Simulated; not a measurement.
# F- + LiF (LiF₂−): an exchange reaction of three atoms

How does the energy of F- + LiF (the system F + FLi), charge −1 change over two coordinates at once? A grid of runs gives the map.

Method: RKS CAM-B3LYP-D4/def2-TZVPD; program: unnamed code.

## (1) The part F− alone, at the geometry typed

Contents of input.yaml:

```yaml
crystal:
  periodic: [false, false, false]
  atoms:
    - { symbol: F, position_ang: [0.0, 0.0, 0.0] }
total_charge: -1
basis:
  gaussian: { orbitals: def2-TZVPD }
hamiltonian:
  xc: { name: CAM-B3LYP }
```

Started as:

```sh
dft run input.yaml --threads 1 --pin off --max-ram 2560MiB --backend cpu --events-out ev --progress --plain --runs-dir out
```

Log:

```text
Warning: RAYON_NUM_THREADS=1 ignored (pool sized by the plan → 1); use --threads N
Engine: dft, aarch64-unknown-linux-gnu
Functional definition: CAM-B3LYP
  parameter alpha = 0.19
  parameter beta = 0.46
  parameter omega = 0.33/bohr
  parameter ac = 0.81
  exchange = (1 - alpha - beta)*b88_x + beta*b88_x_sr(omega) + alpha*exact_x + beta*exact_x_lr(omega)
  correlation = (1 - ac)*vwn5_c + ac*lyp_c
197 factors; their error is unknown
52 factors; integrals over basis functions are off by at most 9.5e-5 eV
mean field evaluation 1: about -2694.1785 eV, gradient 1.2e2 eV
mean field evaluation 2: about -2685.3810 eV, gradient 1.7e2 eV
mean field evaluation 4: about -2717.8069 eV, gradient 6.5e-1 eV
mean field evaluation 8: about -2717.8156 eV, gradient 4.1e-2 eV
mean field -2717.81559100 eV, -99.8778807678 hartree, gradient 2.3e-5 eV, S^2 0.000000; 0 other end points of the search recorded, 0 dependent functions left out
reference -2717.81567062 eV, -99.8778836935 hartree; 5, 5 occupied and 35, 35 virtual orbitals, 197 factors
Total energy: -2717.81567062 eV, -99.8778836935 hartree
```

It took 0.95 s on 1 thread of Arm Neoverse N1, shared host; peak memory 0.062 GiB.

## (2) Reference: LiF by itself, as typed

Contents of input.yaml:

```yaml
crystal:
  periodic: [false, false, false]
  atoms:
    - { symbol: Li, position_ang: [0.0, 0.0, 0.0] }
    - { symbol: F, position_ang: [1.88, 0.0, 0.0] }
basis:
  gaussian: { orbitals: def2-TZVPD }
hamiltonian:
  xc: { name: CAM-B3LYP }
  dispersion: d4
output:
  forces: true
relax:
  f_tol: 0.003
  max_steps: 120
```

Started as:

```sh
dft run input.yaml --threads 1 --pin off --max-ram 2560MiB --backend cpu --events-out ev --progress --plain --runs-dir out
```

Log, shortened:

```text
Warning: RAYON_NUM_THREADS=1 ignored (pool sized by the plan → 1); use --threads N
[...]
[... 1 set-up line as earlier in the session ...]
[...]
362 factors; their error is unknown
159 factors; integrals over basis functions are off by at most 1.2e-5 eV
[...]
mean field -2923.07444512 eV, -107.4210045272 hartree, gradient 2.3e-5 eV, S^2 0.000000; 0 other end points of the search recorded, 0 dependent functions left out
[...]
reference -2923.07454695 eV, -107.4210082692 hartree; 6, 6 occupied and 51, 51 virtual orbitals, 362 factors
relax step   1: F+E_penalty+E_count = -2923.08004435 eV  Δ(F+E_penalty+E_count) = +0.000e0 eV  max|allowed force component| = 2.363e0 eV/Å  Δτ_max = 0.0000 Å  (25 SCF iters, accepted)
[...]
relax step   5: F+E_penalty+E_count = -2923.56120806 eV  Δ(F+E_penalty+E_count) = -2.405e-3 eV  max|allowed force component| = 2.552e-2 eV/Å  Δτ_max = 0.0081 Å  (26 SCF iters, accepted)
[...]
relax step   6: F+E_penalty+E_count = -2923.56122863 eV  Δ(F+E_penalty+E_count) = -2.057e-5 eV  max|allowed force component| = 2.620e-3 eV/Å  Δτ_max = 0.0009 Å  (19 SCF iters, accepted)
362 factors; their error is unknown
159 factors; integrals over basis functions are off by at most 9.6e-6 eV
[...]
mean field -2923.55561363 eV, -107.4386871437 hartree, gradient 4.8e-5 eV, S^2 0.000000; 1 other end points of the search recorded, 0 dependent functions left out
[...]
reference -2923.55570761 eV, -107.4386905976 hartree; 6, 6 occupied and 51, 51 virtual orbitals, 362 factors
Total energy: -2923.56132261 eV, -107.4388969449 hartree
Atom 0 at     0.158303    -0.000000    -0.000000 Å, force    -0.002620     0.000000     0.000000 eV/Å
Atom 1 at     1.721697     0.000000     0.000000 Å, force     0.002620    -0.000000    -0.000000 eV/Å
Dipole moment:    -1.297523     0.000000    -0.000000 e Å
```

Run time: 7 s. Hardware: 1 thread of Arm Neoverse N1, shared host; peak memory 0.095 GiB.

The steps of the relaxation:

```
step  energy from step 1 (eV)  largest force component (eV/Å)
   1                   0.0000                          2.3634
   2                  -0.3701                          1.5003
   3                  -0.3868                          2.0573
   4                  -0.4788                          0.2682
   5                  -0.4812                          0.0255
   6                  -0.4812                          0.0026
```

The bond:

```
  bond  before (Å)  after (Å)  change (Å)
Li1–F2       1.880      1.563      -0.317
```

## (3) Setting up the map

The axes are (1) distance F1–Li2: 17 values from 1.504 to 3.904 Å; (2) distance Li2–F3: 17 values from 1.504 to 3.904 Å.

Nothing else is relaxed (the angle F1–Li2–F3 is fixed at 90 degrees). Energies count from F with charge -1 far from the relaxed LiF (each part in its own basis). Points are written as (first, second).

Of the runs on the grid, 3 are shown in the steps below; the others differ only in the two coordinates.

## (4) Point (1.504 Å, 3.711 Å)

Contents of input.yaml:

```yaml
crystal:
  periodic: [false, false, false]
  atoms:
    - { symbol: F, position_ang: [-1.504, 0.0, 0.0] }
    - { symbol: Li, position_ang: [0.0, 0.0, 0.0] }
    - { symbol: F, position_ang: [0.0, 3.711, 0.0] }
total_charge: -1
basis:
  gaussian: { orbitals: def2-TZVPD }
hamiltonian:
  xc: { name: CAM-B3LYP }
  dispersion: d4
output:
  forces: true
```

Started as:

```sh
dft run input.yaml --threads 1 --pin off --max-ram 2560MiB --backend cpu --events-out ev --progress --plain --runs-dir out
```

Log, shortened:

```text
Warning: RAYON_NUM_THREADS=1 ignored (pool sized by the plan → 1); use --threads N
[...]
[... 1 set-up line as earlier in the session ...]
[...]
559 factors; their error is unknown
199 factors; integrals over basis functions are off by at most 8.9e-5 eV
[...]
mean field -5641.60710185 eV, -207.3252369745 hartree, gradient 7.8e-5 eV, S^2 0.000000; 0 other end points of the search recorded, 0 dependent functions left out
[...]
reference -5641.60722524 eV, -207.3252415087 hartree; 11, 11 occupied and 86, 86 virtual orbitals, 559 factors
Total energy: -5641.62012779 eV, -207.3257156689 hartree
Atom 0 at    -1.504000     0.000000     0.000000 Å, force    -1.388083    -0.689191    -0.000000 eV/Å
Atom 1 at     0.000000     0.000000     0.000000 Å, force     1.108767     0.917213     0.000000 eV/Å
Atom 2 at     0.000000     3.711000     0.000000 Å, force     0.279317    -0.228023     0.000000 eV/Å
Dipole moment:     0.582249    -1.989086     0.000000 e Å
```

It took 2.7 s on 1 thread of Arm Neoverse N1, shared host; peak memory 0.13 GiB.

On the map this point reads −6 kcal/mol.

## (5) Grid point (2.640 Å, 3.711 Å)

input.yaml, as its differences from that of step 4:

```diff
@@ -3,3 +3,3 @@
   atoms:
-    - { symbol: F, position_ang: [-1.504, 0.0, 0.0] }
+    - { symbol: F, position_ang: [-2.64, 0.0, 0.0] }
     - { symbol: Li, position_ang: [0.0, 0.0, 0.0] }
```

Started as:

```sh
dft run input.yaml --threads 1 --pin off --max-ram 2560MiB --backend cpu --events-out ev --progress --plain --runs-dir out
```

Log, shortened:

```text
Warning: RAYON_NUM_THREADS=1 ignored (pool sized by the plan → 1); use --threads N
[...]
[... 1 set-up line as earlier in the session ...]
[...]
559 factors; their error is unknown
199 factors; integrals over basis functions are off by at most 8.9e-5 eV
[...]
mean field -5639.74514126 eV, -207.2568111849 hartree, gradient 5.3e-5 eV, S^2 0.000000; 0 other end points of the search recorded, 0 dependent functions left out
[...]
reference -5639.74526718 eV, -207.2568158121 hartree; 11, 11 occupied and 86, 86 virtual orbitals, 559 factors
Total energy: -5639.77784025 eV, -207.2580128505 hartree
Atom 0 at    -2.640000     0.000000     0.000000 Å, force     1.666782    -0.510103    -0.000000 eV/Å
Atom 1 at     0.000000     0.000000     0.000000 Å, force    -2.029669     1.020921     0.000000 eV/Å
Atom 2 at     0.000000     3.711000     0.000000 Å, force     0.362888    -0.510819     0.000000 eV/Å
Dipole moment:     1.187601    -1.912574     0.000000 e Å
```

Run time: 2.7 s. Hardware: 1 thread of Arm Neoverse N1, shared host; peak memory 0.12 GiB.

Energy on the map's scale: 37 kcal/mol.

## (6) Grid point (1.776 Å, 1.776 Å)

Contents of input.yaml:

```yaml
crystal:
  periodic: [false, false, false]
  atoms:
    - { symbol: F, position_ang: [-1.776, 0.0, 0.0] }
    - { symbol: Li, position_ang: [0.0, 0.0, 0.0] }
    - { symbol: F, position_ang: [0.0, 1.776, 0.0] }
total_charge: -1
basis:
  gaussian: { orbitals: def2-TZVPD }
hamiltonian:
  xc: { name: CAM-B3LYP }
  dispersion: d4
output:
  forces: true
```

Started as:

```sh
dft run input.yaml --threads 1 --pin off --max-ram 2560MiB --backend cpu --events-out ev --progress --plain --runs-dir out
```

Log, shortened:

```text
Warning: RAYON_NUM_THREADS=1 ignored (pool sized by the plan → 1); use --threads N
[...]
[... 1 set-up line as earlier in the session ...]
[...]
559 factors; their error is unknown
199 factors; integrals over basis functions are off by at most 4.1e-5 eV
[...]
mean field -5642.80048181 eV, -207.3690928788 hartree, gradient 3.6e-5 eV, S^2 0.000000; 0 other end points of the search recorded, 0 dependent functions left out
[...]
reference -5642.80058018 eV, -207.3690964939 hartree; 11, 11 occupied and 86, 86 virtual orbitals, 559 factors
Total energy: -5642.81602664 eV, -207.3696641410 hartree
Atom 0 at    -1.776000     0.000000     0.000000 Å, force     0.278786    -1.501909     0.000000 eV/Å
Atom 1 at     0.000000     0.000000     0.000000 Å, force    -1.780695     1.780695     0.000000 eV/Å
Atom 2 at     0.000000     1.776000     0.000000 Å, force     1.501909    -0.278786    -0.000000 eV/Å
Dipole moment:     0.726997    -0.726997    -0.000000 e Å
```

Run time: 3.2 s. Hardware: 1 thread of Arm Neoverse N1, shared host; peak memory 0.13 GiB.

That is −33 kcal/mol from the zero.

## (7) All points together

153 points were computed, 136 more follow by symmetry. Energies in kcal/mol, from F with charge -1 far from the relaxed LiF (each part in its own basis); the table lists every other line.

```
distance Li2–F3 (Å) ↓, distance F1–Li2 (Å) →  1.504  1.665  1.900  2.175  2.479  2.807  3.155  3.522  3.904
                                       3.904     −5     −5      4     18     32     45     56     65     71
                                       3.522     −7     −7      1     15     28     40     50     58     65
                                       3.155    −10    −10     −3     10     23     34     43     50     56
                                       2.807    −13    −15     −8      4     15     26     34     40     45
                                       2.479    −18    −20    −15     −4      6     15     23     28     32
                                       2.175    −23    −27    −22    −14     −4      4     10     15     18
                                       1.900    −27    −32    −29    −22    −15     −8     −3      1      4
                                       1.665    −25    −32    −32    −27    −20    −15    −10     −7     −5
                                       1.504    −16    −25    −27    −23    −18    −13    −10     −7     −5
```

The largest force on an atom (eV/Å) at each point:

| distance Li2–F3 (Å) ↓, distance F1–Li2 (Å) → | 1.504 | 1.665 | 1.900 | 2.175 | 2.479 | 2.807 | 3.155 | 3.522 | 3.904 |
| --- | --- | --- | --- | --- | --- | --- | --- | --- | --- |
| 3.904 | 1.49 | 1.48 | 2.53 | 2.64 | 2.38 | 2.07 | 1.78 | 1.55 | 1.38 |
| 3.522 | 1.61 | 1.59 | 2.59 | 2.70 | 2.45 | 2.16 | 1.89 | 1.69 | 1.55 |
| 3.155 | 1.78 | 1.76 | 2.69 | 2.79 | 2.56 | 2.31 | 2.07 | 1.89 | 1.78 |
| 2.807 | 1.99 | 1.98 | 2.83 | 2.94 | 2.71 | 2.51 | 2.31 | 2.16 | 2.07 |
| 2.479 | 2.28 | 2.26 | 3.03 | 3.15 | 2.89 | 2.71 | 2.56 | 2.45 | 2.38 |
| 2.175 | 2.68 | 2.50 | 3.19 | 3.31 | 3.15 | 2.94 | 2.79 | 2.70 | 2.64 |
| 1.900 | 3.26 | 2.40 | 3.09 | 3.19 | 3.03 | 2.83 | 2.69 | 2.59 | 2.53 |
| 1.665 | 4.05 | 2.03 | 2.40 | 2.50 | 2.26 | 1.98 | 1.76 | 1.59 | 1.48 |
| 1.504 | 4.82 | 4.05 | 3.26 | 2.68 | 2.28 | 1.99 | 1.78 | 1.61 | 1.49 |

## (8) What came out

| quantity | value |
| --- | --- |
| lowest point | (1.776 Å, 1.776 Å), −33 kcal/mol |
| highest computed point | (3.904 Å, 3.904 Å), 105 kcal/mol above the lowest |
| largest force on an atom (eV/Å) | 0.83 at (1.569 Å, 3.904 Å) to 4.82 at (1.504 Å, 1.504 Å); 2.52 at the lowest point |
| time for the whole task | 7.7 min on 1 thread, shared host |

What this shows: The lowest computed point is at (1.776 Å, 1.776 Å), −33 kcal/mol from F with charge -1 far from the relaxed LiF (each part in its own basis). The grid shows no other well, apart from its symmetry copies. The highest computed point, (3.904 Å, 3.904 Å), lies 105 kcal/mol above the lowest. Round the minimum the valley is somewhat tilted: raising distance F1–Li2 shifts the best value of distance Li2–F3 downwards (coupling k₁₂/√(k₁₁k₂₂) about 0.3). 
